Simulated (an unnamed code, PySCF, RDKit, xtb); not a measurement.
**Isomers of C4H8ClFSi, a sample narrowed down**

A sample of isomers of C4H8ClFSi is drawn. Aim: find which of them has the lowest free energy at 298.15 K, then its properties. The sample is small against all isomers, and the most stable one of this formula need not be in it.

Plan: many cheap relaxations first (GFN2-xTB), then density-functional screening, relaxation at PBE0-D3(BJ)/def2-SVP, vibrations (at GFN2-xTB) and a final energy. The numbers are computed, not measured.

## (1) Drawing up candidates

Isomers were taken from a list of plausible structures; this is a sample, not all of them. That gives 14 candidates.

```csv
label,SMILES,spin
c020,C=C(C)[Si@](C)(F)Cl,singlet
c055,F[C@H]1C[Si@@H](CCl)C1,singlet
c099,C[Si@](F)(Cl)C1CC1,singlet
c159,C/C(C[SiH3])=C(\F)Cl,singlet
c177,C[C@@H]1C[SiH2][C@@]1(F)Cl,singlet
c207,C[C@@]1(F)[SiH2]C[C@@H]1Cl,singlet
c243,C=C(CCCl)[SiH2]F,singlet
c361,CC[SiH2]/C=C(/F)Cl,singlet
c589,C[C@](F)(Cl)/C=C\[SiH3],singlet
c634,C/C(=C\Cl)C[SiH2]F,singlet
c737,C=C(Cl)[C@H](F)[SiH2]C,singlet
c876,F[C@]1(Cl)CCC[SiH2]1,singlet
c992,FC[C@H]([SiH3])/C=C/Cl,singlet
c997,F[Si]1(Cl)CCCC1,singlet
```

Candidates are built by distance geometry, with a force field where one applies, in up to four conformers (letters a to d).

## (2) First filter: tight binding

All 35 starts are relaxed the same way. One of them, c737a (taken from a list of plausible isomers, embedded by distance geometry and MMFF94), in full:

start.xyz

```xyz
15
c737a
C      1.990800     1.387601    -0.903973
C      0.847102     0.902280    -1.433394
C     -0.428629     0.718118    -0.626656
C      0.447248    -1.883065     0.806743
Cl     0.812855     0.578473    -3.109734
F     -0.308653     1.349842     0.575936
Si    -0.857019    -1.069565    -0.239351
H      2.867879     1.558417    -1.550996
H      2.087556     1.654833     0.178818
H     -1.233158     1.159008    -1.127153
H     -2.137597    -1.165887     0.495519
H     -1.068137    -1.844327    -1.436820
H      0.605541    -1.352879     1.765306
H      0.133393    -2.904874     1.086360
H      1.405419    -1.931871     0.284023
```

Started as:

```bash
$ xtb start.xyz --gfn 2 --opt
```

Output, shortened:

```text
* xtb version 6.7.1
[...]
          :  # basis functions                  48          :
[...]
          :  # electrons                        42          :
[...]
          :  Hamiltonian                  GFN2-xTB          :
[...]
          :  net charge                          0          :
          :  unpaired electrons                  0          :
[...]
   *** convergence criteria satisfied after 14 iterations ***
[...]
   *** GEOMETRY OPTIMIZATION CONVERGED AFTER 22 ITERATIONS ***
[...]
   *** convergence criteria satisfied after 3 iterations ***
[...]
         ::                     SUMMARY                     ::
         :::::::::::::::::::::::::::::::::::::::::::::::::::::
         :: total energy             -23.622513588965 Eh    ::
         :: gradient norm              0.000583857689 Eh/a0 ::
         :: HOMO-LUMO gap              4.582239870556 eV    ::
         ::.................................................::
         :: SCC energy               -23.851307324764 Eh    ::
         :: -> isotropic ES            0.033082209896 Eh    ::
         :: -> anisotropic ES          0.000809095839 Eh    ::
         :: -> anisotropic XC          0.002493016054 Eh    ::
         :: -> dispersion             -0.011622648301 Eh    ::
         :: repulsion energy           0.228793735800 Eh    ::
         :: add. restraining           0.000000000000 Eh    ::
         :: total charge               0.000000000000 e     ::
         :::::::::::::::::::::::::::::::::::::::::::::::::::::
[...]
        21        2.0000           -0.3942634             -10.7285 (HOMO)
        22                         -0.2258692              -6.1462 (LUMO)
[...]
          | TOTAL ENERGY              -23.622513588965 Eh   |
          | GRADIENT NORM               0.000583857689 Eh/α |
          | HOMO-LUMO GAP               4.582239870556 eV   |
           -------------------------------------------------
[...]
```

Hardware: 4 threads of Arm Neoverse V1, shared host.

## (3) Distinct minima at GFN2-xTB

35 of the 35 relaxations converged. 35 distinct structures remain, the lowest 22 here:

```
label  start                SMILES after     spin  energy (kcal/mol)
c997a  drawn             F[Si]1(Cl)CCCC1  singlet                0.0
c099c  drawn          C[Si@](F)(Cl)C1CC1  singlet               18.9
c099b  drawn          C[Si@](F)(Cl)C1CC1  singlet               19.0
c099a  drawn          C[Si@](F)(Cl)C1CC1  singlet               19.0
c020a  drawn         C=C(C)[Si@](C)(F)Cl  singlet               22.9
c634a  drawn          C/C(=C\Cl)C[SiH2]F  singlet               32.5
c634b  drawn          C/C(=C\Cl)C[SiH2]F  singlet               32.7
c634c  drawn          C/C(=C\Cl)C[SiH2]F  singlet               32.9
c634d  drawn          C/C(=C\Cl)C[SiH2]F  singlet               34.6
c243d  drawn            C=C(CCCl)[SiH2]F  singlet               41.0
c243b  drawn            C=C(CCCl)[SiH2]F  singlet               41.3
c243c  drawn            C=C(CCCl)[SiH2]F  singlet               42.0
c243a  drawn            C=C(CCCl)[SiH2]F  singlet               42.1
c876a  drawn        F[C@]1(Cl)CCC[SiH2]1  singlet               61.5
c159a  drawn        C/C(C[SiH3])=C(\F)Cl  singlet               73.4
c177b  drawn  C[C@@H]1C[SiH2][C@@]1(F)Cl  singlet               74.8
c177a  drawn  C[C@@H]1C[SiH2][C@@]1(F)Cl  singlet               75.0
c207a  drawn  C[C@@]1(F)[SiH2]C[C@@H]1Cl  singlet               76.9
c207b  drawn  C[C@@]1(F)[SiH2]C[C@@H]1Cl  singlet               77.4
c992c  drawn      FC[C@H]([SiH3])/C=C/Cl  singlet               79.4
c992b  drawn      FC[C@H]([SiH3])/C=C/Cl  singlet               79.5
c992a  drawn      FC[C@H]([SiH3])/C=C/Cl  singlet               79.5
```

## (4) Screening with a density functional

A choice of the minima (the low ones first, few conformers of a pattern, up to a cap) and the lowest that fell apart get a single point at r2SCAN-D4/def2-SVP on the tight-binding geometry, and one at HF/STO-3G for comparison. The lowest singlets are also tried as triplets at the same geometry (label ending in t). The first, c997a:

input.yaml

```yaml
crystal:
  periodic: [false, false, false]
  atoms:
    - symbol: C
      position_ang: [0.872745, 1.794348, 0.233559]
    - symbol: C
      position_ang: [0.980097, 0.905061, 1.480668]
    - symbol: C
      position_ang: [-0.262049, 0.016440, 1.545269]
    - symbol: C
      position_ang: [-0.441778, -0.669019, 0.182435]
    - symbol: Cl
      position_ang: [1.221422, 0.070899, -2.611092]
    - symbol: F
      position_ang: [-1.212312, 1.374174, -1.739389]
    - symbol: Si
      position_ang: [0.081251, 0.660654, -1.068215]
    - symbol: H
      position_ang: [1.844786, 2.203741, -0.032798]
    - symbol: H
      position_ang: [0.217161, 2.640354, 0.442733]
    - symbol: H
      position_ang: [1.080357, 1.503653, 2.386649]
    - symbol: H
      position_ang: [1.865763, 0.272264, 1.395220]
    - symbol: H
      position_ang: [-1.133589, 0.641039, 1.750368]
    - symbol: H
      position_ang: [-0.176933, -0.716875, 2.348118]
    - symbol: H
      position_ang: [-1.463724, -1.021813, 0.059134]
    - symbol: H
      position_ang: [0.205473, -1.544394, 0.125127]
basis:
  gaussian:
    orbitals: def2-SVP
hamiltonian:
  xc: {name: r2SCAN}
  dispersion: d4
scf:
  lower_state_search: off
```

Started as:

```bash
$ dft run input.yaml --threads 4 --pin off --max-ram 7830MiB --events-out events.jsonl --progress --plain --runs-dir runs
```

Output, shortened:

```text
Warning: RAYON_NUM_THREADS=4 ignored (pool sized by the plan → 4); use --threads N
Functional definition: r2SCAN
  name "r2SCAN"
[...]
1635 factors; their error is unknown
[...]
mean field -27382.50918916 eV, -1006.2886521702 hartree, gradient 2.3e-6 eV, S^2 0.000000; 0 other end points of the search recorded, 0 dependent functions left out
reference -27382.50919935 eV, -1006.2886525447 hartree; 36, 36 occupied and 110, 110 virtual orbitals, 1635 factors
Total energy: -27382.61576123 eV, -1006.2925686217 hartree
Checks for a lower state left out: stability, starts, cluster_reference, orbital_swaps, neighbouring_geometries, increment
```

Run time: 2.1 s. Hardware: 4 threads of Arm Neoverse V1, shared host; peak memory 0.2 GiB.

Relative energies in kcal/mol, each column from its lowest structure that stays in one piece:

```csv
label,SMILES,spin,GFN2-xTB,HF/STO-3G,r2SCAN-D4/def2-SVP
c997a,F[Si]1(Cl)CCCC1,singlet,0.0,0.0,0.0
c020a,C=C(C)[Si@](C)(F)Cl,singlet,22.9,39.8,13.3
c099c,C[Si@](F)(Cl)C1CC1,singlet,18.9,35.1,15.4
c099b,C[Si@](F)(Cl)C1CC1,singlet,19.0,35.6,16.4
c020at,C=C(C)[Si@](C)(F)Cl,triplet,–,–,106.4
c997at,F[Si]1(Cl)CCCC1,triplet,–,–,160.9
c099ct,C[Si@](F)(Cl)C1CC1,triplet,–,–,189.9
```

## (5) Refinement at PBE0-D3(BJ)/def2-SVP

3 candidates are relaxed at PBE0-D3(BJ)/def2-SVP (chosen among the lowest in one piece). The first, c997a:

Changes to input.yaml since step 4:

```diff
@@ -1 +1,4 @@
+basis:
+  gaussian:
+    orbitals: def2-SVP
 crystal:
@@ -33,9 +36,11 @@
       position_ang: [0.205473, -1.544394, 0.125127]
-basis:
-  gaussian:
-    orbitals: def2-SVP
+magnetization:
+  spin_polarized: false
+  initial_magnetization: 0
 hamiltonian:
-  xc: {name: r2SCAN}
-  dispersion: d4
+  xc: {name: PBE0}
+  dispersion: d3bj
 scf:
   lower_state_search: off
+relax:
+  f_tol: 0.006
```

Started as:

```bash
$ dft run input.yaml --threads 4 --pin off --max-ram 7830MiB --events-out events.jsonl --progress --plain --runs-dir runs
```

Output:

```text
Warning: RAYON_NUM_THREADS=4 ignored (pool sized by the plan → 4); use --threads N
The last accepted step is kept in runs//last_step.txt (removed where the run ends without a failure and the disk answers)
Functional definition: PBE0
  name "PBE0"
  parameter a = 0.25
  parameter kappa = 0.804
  parameter beta = 0.06672455060314922
  exchange = (1 - a)*pbe_x(kappa = kappa, mu = beta*pi^2/3) + a*exact_x
  correlation = pbe_c(beta = beta)
these checks for a lower state are left out or cut short: stability, starts, cluster_reference, orbital_swaps, neighbouring_geometries, increment
1583 factors; integrals over basis functions are off by at most 3.3e-4 eV
mean field evaluation 1: about -27363.3053 eV, gradient 6.3e1 eV
mean field evaluation 2: about -27358.1697 eV, gradient 7.8e1 eV
mean field evaluation 4: about -27372.6665 eV, gradient 1.7e0 eV
mean field evaluation 8: about -27372.6959 eV, gradient 1.0e-1 eV
mean field evaluation 16: about -27372.6959 eV, gradient 6.6e-6 eV
mean field -27372.69587951 eV, -1005.9280196924 hartree, gradient 6.4e-6 eV, S^2 0.000000; 0 other end points of the search recorded, 0 dependent functions left out
the calculation of the forces begins
reference -27372.69590773 eV, -1005.9280207294 hartree; 36, 36 occupied and 110, 110 virtual orbitals, 1583 factors
relax step   1: F+E_penalty+E_count = -27373.06776174 eV  Δ(F+E_penalty+E_count) = +0.000e0 eV  max|allowed force component| = 1.811e0 eV/Å  Δτ_max = 0.0000 Å  (15 SCF iters, accepted)
these checks for a lower state are left out or cut short: stability, starts, cluster_reference, orbital_swaps, neighbouring_geometries, increment
1583 factors; integrals over basis functions are off by at most 3.5e-4 eV
mean field -27372.79457694 eV, -1005.9316467561 hartree, gradient 1.8e-6 eV, S^2 0.000000; 0 other end points of the search recorded, 0 dependent functions left out
the calculation of the forces begins
reference -27372.79460542 eV, -1005.9316478025 hartree; 36, 36 occupied and 110, 110 virtual orbitals, 1583 factors
relax step   2: F+E_penalty+E_count = -27373.16698733 eV  Δ(F+E_penalty+E_count) = -9.923e-2 eV  max|allowed force component| = 3.605e-1 eV/Å  Δτ_max = 0.0677 Å  (18 SCF iters, accepted)
these checks for a lower state are left out or cut short: stability, starts, cluster_reference, orbital_swaps, neighbouring_geometries, increment
1583 factors; integrals over basis functions are off by at most 3.5e-4 eV
mean field evaluation 32: about -27372.8036 eV, gradient 1.3e-6 eV
mean field -27372.80364340 eV, -1005.9319799421 hartree, gradient 1.3e-6 eV, S^2 0.000000; 0 other end points of the search recorded, 0 dependent functions left out
the calculation of the forces begins
reference -27372.80367184 eV, -1005.9319809875 hartree; 36, 36 occupied and 110, 110 virtual orbitals, 1583 factors
relax step   3: F+E_penalty+E_count = -27373.17624044 eV  Δ(F+E_penalty+E_count) = -9.253e-3 eV  max|allowed force component| = 9.691e-2 eV/Å  Δτ_max = 0.0282 Å  (19 SCF iters, accepted)
[... from here on, the SCF cycles and remarks between the steps are left out ...]
relax step   4: F+E_penalty+E_count = -27373.17718678 eV  Δ(F+E_penalty+E_count) = -9.463e-4 eV  max|allowed force component| = 1.958e-2 eV/Å  Δτ_max = 0.0083 Å  (14 SCF iters, accepted)
relax step   5: F+E_penalty+E_count = -27373.17737075 eV  Δ(F+E_penalty+E_count) = -1.840e-4 eV  max|allowed force component| = 1.207e-2 eV/Å  Δτ_max = 0.0057 Å  (13 SCF iters, accepted)
relax step   6: F+E_penalty+E_count = -27373.17748266 eV  Δ(F+E_penalty+E_count) = -1.119e-4 eV  max|allowed force component| = 2.230e-2 eV/Å  Δτ_max = 0.0129 Å  (13 SCF iters, accepted)
relax step   7: F+E_penalty+E_count = -27373.17754496 eV  Δ(F+E_penalty+E_count) = -6.230e-5 eV  max|allowed force component| = 1.354e-2 eV/Å  Δτ_max = 0.0093 Å  (13 SCF iters, accepted)
relax step   8: F+E_penalty+E_count = -27373.17756969 eV  Δ(F+E_penalty+E_count) = -2.473e-5 eV  max|allowed force component| = 5.458e-3 eV/Å  Δτ_max = 0.0074 Å  (13 SCF iters, accepted)
relax step   9: F+E_penalty+E_count = -27373.17758896 eV  Δ(F+E_penalty+E_count) = -1.927e-5 eV  max|allowed force component| = 9.811e-3 eV/Å  Δτ_max = 0.0096 Å  (13 SCF iters, accepted)
relax step  10: F+E_penalty+E_count = -27373.17759731 eV  Δ(F+E_penalty+E_count) = -8.353e-6 eV  max|allowed force component| = 6.725e-3 eV/Å  Δτ_max = 0.0032 Å  (12 SCF iters, accepted)
these checks for a lower state are left out or cut short: stability, starts, cluster_reference, orbital_swaps, neighbouring_geometries, increment
1583 factors; integrals over basis functions are off by at most 3.5e-4 eV
mean field -27372.80431792 eV, -1005.9320047305 hartree, gradient 1.4e-6 eV, S^2 0.000000; 0 other end points of the search recorded, 0 dependent functions left out
the calculation of the forces begins
reference -27372.80434630 eV, -1005.9320057732 hartree; 36, 36 occupied and 110, 110 virtual orbitals, 1583 factors
relax step  11: F+E_penalty+E_count = -27373.17760051 eV  Δ(F+E_penalty+E_count) = -3.197e-6 eV  max|allowed force component| = 9.000e-4 eV/Å  Δτ_max = 0.0014 Å  (12 SCF iters, accepted)
Total energy: -27373.17762888 eV, -1005.9457236552 hartree
Atom 0 at     0.878135     1.809163     0.229791 Å, force    -0.000778     0.000263     0.000574 eV/Å
Atom 1 at     0.982382     0.907676     1.473251 Å, force     0.000900    -0.000108    -0.000752 eV/Å
Atom 2 at    -0.260439     0.007758     1.545743 Å, force    -0.000788    -0.000265    -0.000245 eV/Å
Atom 3 at    -0.467236    -0.671837     0.179742 Å, force     0.000280    -0.000439     0.000471 eV/Å
Atom 4 at     1.281581     0.027282    -2.526100 Å, force     0.000393    -0.000009    -0.000620 eV/Å
Atom 5 at    -1.220895     1.391421    -1.733066 Å, force     0.000478    -0.000325     0.000353 eV/Å
Atom 6 at     0.046855     0.679054    -1.006879 Å, force     0.000032    -0.000006     0.000122 eV/Å
Atom 7 at     1.843592     2.220321    -0.096641 Å, force    -0.000222    -0.000083    -0.000035 eV/Å
Atom 8 at     0.203324     2.662049     0.419549 Å, force     0.000366     0.000275    -0.000090 eV/Å
Atom 9 at     1.103998     1.495180     2.396937 Å, force    -0.000200     0.000050    -0.000179 eV/Å
Atom 10 at     1.880259     0.270562     1.387984 Å, force    -0.000218     0.000004     0.000231 eV/Å
Atom 11 at    -1.140539     0.631525     1.781916 Å, force     0.000094     0.000207     0.000318 eV/Å
Atom 12 at    -0.173040    -0.727979     2.360756 Å, force     0.000019    -0.000027    -0.000054 eV/Å
Atom 13 at    -1.491780    -1.039249     0.022101 Å, force     0.000136    -0.000046     0.000272 eV/Å
Atom 14 at     0.212475    -1.532400     0.062704 Å, force    -0.000493     0.000507    -0.000366 eV/Å
Dipole moment:     0.078820    -0.053491     0.517657 e Å
Checks for a lower state left out: stability, starts, cluster_reference, orbital_swaps, neighbouring_geometries, increment
```

Run time: 26 s. Hardware: 4 threads of Arm Neoverse V1, shared host; peak memory 0.39 GiB.

Energy change by step (eV): 0.0000, -0.0992, -0.1085, -0.1094, -0.1096, -0.1097, -0.1098, -0.1098, -0.1098, -0.1098, -0.1098.

After the run. Bond lengths: C1–C2 1.539 Å, C2–C3 1.536 Å, C3–C4 1.540 Å, C1–Si7 1.870 Å, C4–Si7 1.870 Å, Cl5–Si7 2.063 Å, F6–Si7 1.625 Å, C1–H8 1.099 Å, C1–H9 1.104 Å, C2–H10 1.101 Å, C2–H11 1.104 Å, C3–H12 1.104 Å, C3–H13 1.101 Å, C4–H14 1.100 Å, C4–H15 1.103 Å. Some angles: C1–C2–C3 109.1°, C2–C1–Si7 102.1°, C2–C3–C4 109.0°, C3–C4–Si7 102.0°, C1–Si7–C4 98.0°, C1–Si7–Cl5 114.3°, C1–Si7–F6 112.2°, C4–Si7–Cl5 113.8°, C4–Si7–F6 112.7°, Cl5–Si7–F6 106.0°.

(Part 1 of 3 ends here.)
